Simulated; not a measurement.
# CO on a two-dimensional sheet of PtS₂ of the 1H type: a probe moved over the surface at fixed height, part 2 of 2

Aim: map the energy of CO on a two-dimensional sheet of PtS₂ of the 1H type (12 atoms of substrate and one adsorbate in a 2 × 2 cell) over two coordinates, and find its wells, ridges and stiffness.

DFT PBE+D3(BJ), scalar-relativistic, plane waves, PAW. The steps go on from the part before.

**6. The run at (4/6, 2/6) of the map's two axes**

The input, input.yaml:

```yaml
crystal:
  lattice:
    - [6.8569262214, -1.0e-10, 0.0]
    - [-3.4284631106, 5.9382722996, 0.0]
    - [0.0, 0.0, 21.5845040338]
  atoms:
    - { symbol: Pt, position: [0.0, 0.0, 0.2509787581] }
    - { symbol: Pt, position: [0.0, 0.5, 0.2509787581] }
    - { symbol: Pt, position: [0.5, 0.0, 0.2509787581] }
    - { symbol: Pt, position: [0.5, 0.5, 0.2509787581] }
    - { symbol: S, position: [0.1666666667, 0.3333333333, 0.3166393827] }
    - { symbol: S, position: [0.1666666667, 0.8333333333, 0.3166393827] }
    - { symbol: S, position: [0.6666666667, 0.3333333333, 0.3166393827] }
    - { symbol: S, position: [0.6666666667, 0.8333333333, 0.3166393827] }
    - { symbol: S, position: [0.1666666667, 0.3333333333, 0.1853181335] }
    - { symbol: S, position: [0.1666666667, 0.8333333333, 0.1853181335] }
    - { symbol: S, position: [0.6666666667, 0.3333333333, 0.1853181335] }
    - { symbol: S, position: [0.6666666667, 0.8333333333, 0.1853181335] }
    - { symbol: O, position: [0.5, 0.5, 0.4695268429] }
    - { symbol: C, position: [0.5, 0.5, 0.5228058062] }
basis:
  ecutwfc: 420
kpoints:
  mp_grid: { grid: [6, 6, 1] }
hamiltonian:
  xc: pbe
  pseudopotentials: { kind: paw, paw: { folder: soft_1 } }
  dispersion: d3bj
scf:
  occupations: { method: gaussian, width: 0.1 }
output:
  forces: true
  eigenvalues: true
efield:
  axis: 3
  dipole_correction: true
  ramp_width: 0.04
```

Launch:

```console
> dft run input.yaml --threads 1 --pin off --max-ram 3072MiB --backend cpu --events-out ev --progress --plain --runs-dir out
```

Standard output (excerpt; [...] marks lines left out):

```text
Warning: RAYON_NUM_THREADS=1 ignored (pool sized by the plan → 1); use --threads N
[...]
Pseudopotentials: kind: paw
Pseudopotential: Pt, paw, valence charge 18, recommended cutoff 420 eV (normal), <dir>
Pseudopotential: S, paw, valence charge 6, recommended cutoff 420 eV (normal), <dir>
Pseudopotential: O, paw, valence charge 6, recommended cutoff 420 eV (normal), <dir>
Pseudopotential: C, paw, valence charge 4, recommended cutoff 420 eV (normal), <dir>
Functional definition: PBE
[...]
Crystal: 14 atoms, lattice volume = 878.884 Å³
Basis set: ecut = 420 eV, 17221 PW (Γ), exchange–correlation on 96×96×300 points (8 copies of the dense FFT grid, shifted against one another)
Bands: 79, of which v1, the nominal top of the filled ones, is band 65 counted from 1 (64 counted from 0)
Symmetry: 6 space group operations
Space group: P3m1 (ITA 156), of the structure as read, at distance tolerance 9.6e-5 Å
[...]
SCF converged after 10 iterations
Free energy (F): -58132.689435 eV
[...]
E sigma→0 (E₀):  -58132.674692 eV
Entropy (-TS):   -0.029488 eV (-2.106 meV/atom)
Fermi energy:    -0.854775 eV
Dipole field:    D = -0.005274 V/Å  (p = -0.025617 e·Å, saw-weighted, corrected)
Work function:   Φ+ = 5.2957 eV   Φ− = 5.1819 eV
Levels:          The Fermi level and band energies are counted from a zero that moves with the ramp; work functions are not
[...]
--- Forces (eV/Å), atoms counted from 1 ---
  atom   1  Pt    -0.01356967     0.00783445     0.00537199
  atom   2  Pt    -0.00000000    -0.01566891     0.00537199
  atom   3  Pt     0.01356967     0.00783445     0.00537199
  atom   4  Pt     0.00000000     0.00000000     0.01504766
  atom   5  S     -0.01049284    -0.00605805    -0.02093057
  atom   6  S      0.00000000     0.00000000    -0.00630499
  atom   7  S      0.01049284    -0.00605805    -0.02093057
  atom   8  S      0.00000000     0.01211609    -0.02093057
[...]
--- Band table (eV; the first three rows and the last of 7) ---
[...]
```

Run time: 42 s. Hardware: 1 thread of Intel Xeon Platinum 8488C (Sapphire Rapids), shared host; peak memory 1.1 GiB.

This gives work function 5.30 eV (top face), 5.18 eV (bottom face); dipole along +c -0.026 e·Å per cell.

**7. The run at (0/6, 1/6) of the map's two axes**

input.yaml: that of step 6 with these lines changed.

```diff
@@ -18,4 +18,4 @@
     - { symbol: S, position: [0.6666666667, 0.8333333333, 0.1853181335] }
-    - { symbol: O, position: [0.5, 0.5, 0.4695268429] }
-    - { symbol: C, position: [0.5, 0.5, 0.5228058062] }
+    - { symbol: O, position: [0.1666666667, 0.4166666667, 0.4695268429] }
+    - { symbol: C, position: [0.1666666667, 0.4166666667, 0.5228058062] }
 basis:
```

Launch:

```console
> dft run input.yaml --threads 1 --pin off --max-ram 3072MiB --backend cpu --events-out ev --progress --plain --runs-dir out
```

Standard output (excerpt; [...] marks lines left out):

```text
[...]
SCF converged after 10 iterations
Free energy (F): -58132.671661 eV
[...]
E sigma→0 (E₀):  -58132.656958 eV
Entropy (-TS):   -0.029406 eV (-2.100 meV/atom)
Fermi energy:    -0.844878 eV
Dipole field:    D = -0.004300 V/Å  (p = -0.020887 e·Å, saw-weighted, corrected)
Work function:   Φ+ = 5.2748 eV   Φ− = 5.1820 eV
Levels:          The Fermi level and band energies are counted from a zero that moves with the ramp; work functions are not
[...]
--- Forces (eV/Å), atoms counted from 1 ---
  atom   1  Pt     0.00386221     0.01889618     0.00654448
  atom   2  Pt     0.00614777    -0.00607683     0.00587820
  atom   3  Pt    -0.00220759     0.00260482    -0.00245138
  atom   4  Pt    -0.00887574    -0.01173890     0.00450408
  atom   5  S      0.01255189    -0.02447212    -0.09404183
  atom   6  S     -0.00367325     0.00530662    -0.00912133
  atom   7  S     -0.00237836    -0.00069676    -0.00915640
  atom   8  S      0.00254012     0.00260393    -0.00736112
[...]
--- Band table (eV; the first three rows and the last of 20) ---
[...]
```

Run time: 1.8 min. Hardware: 1 thread of Intel Xeon Platinum 8488C (Sapphire Rapids), shared host; peak memory 1.4 GiB.

From the log: work function 5.27 eV (top face), 5.18 eV (bottom face); dipole along +c -0.021 e·Å per cell.

**8. Point (1/6, 2/6) of the map's two axes**

input.yaml: that of step 7 with these lines changed.

```diff
@@ -18,4 +18,4 @@
     - { symbol: S, position: [0.6666666667, 0.8333333333, 0.1853181335] }
-    - { symbol: O, position: [0.1666666667, 0.4166666667, 0.4695268429] }
-    - { symbol: C, position: [0.1666666667, 0.4166666667, 0.5228058062] }
+    - { symbol: O, position: [0.25, 0.5, 0.4695268429] }
+    - { symbol: C, position: [0.25, 0.5, 0.5228058062] }
 basis:
```

Launch:

```console
> dft run input.yaml --threads 1 --pin off --max-ram 3072MiB --backend cpu --events-out ev --progress --plain --runs-dir out
```

Standard output (excerpt; [...] marks lines left out):

```text
[...]
SCF converged after 10 iterations
Free energy (F): -58132.679114 eV
[...]
E sigma→0 (E₀):  -58132.664389 eV
Entropy (-TS):   -0.029450 eV (-2.104 meV/atom)
Fermi energy:    -0.848733 eV
Dipole field:    D = -0.004672 V/Å  (p = -0.022691 e·Å, saw-weighted, corrected)
Work function:   Φ+ = 5.2828 eV   Φ− = 5.1820 eV
Levels:          The Fermi level and band energies are counted from a zero that moves with the ramp; work functions are not
[...]
--- Forces (eV/Å), atoms counted from 1 ---
  atom   1  Pt     0.00000000     0.01812353     0.01096467
  atom   2  Pt     0.00336002    -0.00803343     0.00616639
  atom   3  Pt     0.00000000     0.00379937    -0.00043675
  atom   4  Pt    -0.00336002    -0.00803343     0.00616639
  atom   5  S     -0.00000000    -0.03660045    -0.06762527
  atom   6  S     -0.00762380     0.00747054    -0.01019584
  atom   7  S     -0.00000000    -0.00089633    -0.00997235
  atom   8  S      0.00762380     0.00747054    -0.01019584
[...]
--- Band table (eV; the first three rows and the last of 13) ---
[...]
```

It took 69 s on 1 thread of Intel Xeon Platinum 8488C (Sapphire Rapids), shared host; peak memory 1.2 GiB.

Read from this run: work function 5.28 eV (top face), 5.18 eV (bottom face); dipole along +c -0.023 e·Å per cell.

**9. Point (2/6, 1/6) of the map's two axes**

input.yaml: that of step 8 with these lines changed.

```diff
@@ -18,4 +18,4 @@
     - { symbol: S, position: [0.6666666667, 0.8333333333, 0.1853181335] }
-    - { symbol: O, position: [0.25, 0.5, 0.4695268429] }
-    - { symbol: C, position: [0.25, 0.5, 0.5228058062] }
+    - { symbol: O, position: [0.3333333333, 0.4166666667, 0.4695268429] }
+    - { symbol: C, position: [0.3333333333, 0.4166666667, 0.5228058062] }
 basis:
```

Launch:

```console
> dft run input.yaml --threads 1 --pin off --max-ram 3072MiB --backend cpu --events-out ev --progress --plain --runs-dir out
```

Standard output (excerpt; [...] marks lines left out):

```text
[...]
SCF converged after 10 iterations
Free energy (F): -58132.679608 eV
[...]
E sigma→0 (E₀):  -58132.664886 eV
Entropy (-TS):   -0.029444 eV (-2.103 meV/atom)
Fermi energy:    -0.849283 eV
Dipole field:    D = -0.004732 V/Å  (p = -0.022984 e·Å, saw-weighted, corrected)
Work function:   Φ+ = 5.2841 eV   Φ− = 5.1819 eV
Levels:          The Fermi level and band energies are counted from a zero that moves with the ramp; work functions are not
[...]
--- Forces (eV/Å), atoms counted from 1 ---
  atom   1  Pt    -0.00955080     0.01538683     0.00635531
  atom   2  Pt     0.00854999    -0.01596465     0.00635531
  atom   3  Pt     0.00638161     0.00368442    -0.00047028
  atom   4  Pt    -0.00331198    -0.00191217     0.01016565
  atom   5  S     -0.02603323    -0.01503029    -0.06736601
  atom   6  S     -0.00115477    -0.00066671    -0.00663262
  atom   7  S      0.00693511    -0.00014015    -0.01140276
  atom   8  S      0.00334618     0.00607606    -0.01140276
[...]
--- Band table (eV; the first three rows and the last of 13) ---
[...]
```

Run time: 82 s. Hardware: 1 thread of Intel Xeon Platinum 8488C (Sapphire Rapids), shared host; peak memory 1.3 GiB.

From the log: work function 5.28 eV (top face), 5.18 eV (bottom face); dipole along +c -0.023 e·Å per cell.

**10. Point (3/6, 2/6) of the map's two axes**

input.yaml: that of step 9 with these lines changed.

```diff
@@ -18,4 +18,4 @@
     - { symbol: S, position: [0.6666666667, 0.8333333333, 0.1853181335] }
-    - { symbol: O, position: [0.3333333333, 0.4166666667, 0.4695268429] }
-    - { symbol: C, position: [0.3333333333, 0.4166666667, 0.5228058062] }
+    - { symbol: O, position: [0.4166666667, 0.5, 0.4695268429] }
+    - { symbol: C, position: [0.4166666667, 0.5, 0.5228058062] }
 basis:
```

Launch:

```console
> dft run input.yaml --threads 1 --pin off --max-ram 3072MiB --backend cpu --events-out ev --progress --plain --runs-dir out
```

Standard output (excerpt; [...] marks lines left out):

```text
[...]
SCF converged after 10 iterations
Free energy (F): -58132.687010 eV
[...]
E sigma→0 (E₀):  -58132.672270 eV
Entropy (-TS):   -0.029479 eV (-2.106 meV/atom)
Fermi energy:    -0.853382 eV
Dipole field:    D = -0.005134 V/Å  (p = -0.024938 e·Å, saw-weighted, corrected)
Work function:   Φ+ = 5.2927 eV   Φ− = 5.1819 eV
Levels:          The Fermi level and band energies are counted from a zero that moves with the ramp; work functions are not
[...]
--- Forces (eV/Å), atoms counted from 1 ---
  atom   1  Pt    -0.01340933     0.01187002     0.00828206
  atom   2  Pt     0.00350261    -0.01497452     0.00502912
  atom   3  Pt     0.01031851     0.00524100     0.00245246
  atom   4  Pt    -0.00070104    -0.00082171     0.01357937
  atom   5  S     -0.01563176    -0.01628885    -0.03728308
  atom   6  S     -0.00241985     0.00106432    -0.00653953
  atom   7  S      0.00564647    -0.00170403    -0.01299617
  atom   8  S      0.00578934     0.01165086    -0.01897967
[...]
--- Band table (eV; the first three rows and the last of 20) ---
[...]
```

It took 2 min on 1 thread of Intel Xeon Platinum 8488C (Sapphire Rapids), shared host; peak memory 1.5 GiB.

Read from this run: work function 5.29 eV (top face), 5.18 eV (bottom face); dipole along +c -0.025 e·Å per cell.

**11. All points together**

10 points were computed, 26 more follow by symmetry. Energies in meV, from the lowest computed point:

| position of O13 along the second surface vector, from above S5 ↓, position of O13 along the first surface vector, from above S5 → | 0/6 | 1/6 | 2/6 | 3/6 | 4/6 | 5/6 |
| --- | --- | --- | --- | --- | --- | --- |
| 5/6 | 17.8 | 10.3 | 3.4 | 3.4 | 10.3 | 17.8 |
| 4/6 | 7.6 | 3.4 | 1.5 | 3.4 | 7.6 | 9.8 |
| 3/6 | 2.8 | 3.4 | 3.4 | 2.8 | 2.4 | 2.4 |
| 2/6 | 7.6 | 10.3 | 7.6 | 2.4 | 0.0 | 2.4 |
| 1/6 | 17.8 | 17.8 | 9.8 | 2.4 | 2.4 | 9.8 |
| 0/6 | 23.2 | 17.8 | 7.6 | 2.8 | 7.6 | 17.8 |

Energy (meV) at eleven even steps along the easiest path on the interpolated surface, from (4/6, 2/6) of the map's two axes: 0.0, 0.2, 0.8, 1.7, 2.4, 2.8, 2.9, 2.7, 2.2, 1.7, 1.5.

**12. Results**

This closing draws on all 2 parts.

| quantity | value |
| --- | --- |
| lowest point | a threefold hollow over a second-layer Pt atom, (4/6, 2/6) of the map's two axes |
| highest computed point | (0/6, 0/6) of the map's two axes, 23.2 meV above the lowest |
| time for all points | 13 min on 1 thread, shared host |

The lowest computed point is at a threefold hollow over a second-layer Pt atom, (4/6, 2/6) of the map's two axes. There is a further well near a threefold hollow, (2/6, 4/6) of the map's two axes (1.5 meV above the lowest at that grid point). The highest computed point, the top site over a surface S atom, (0/6, 0/6) of the map's two axes, lies 23.2 meV above the lowest. On the interpolated surface the easiest way out of the lowest well to the well at a threefold hollow, (2/6, 4/6) of the map's two axes passes a barrier of about 2.9 meV. The host is rigid and the atom is kept to this plane, so wells and barriers of the map are not those of diffusion. The runs treat Pt without spin-orbit coupling.
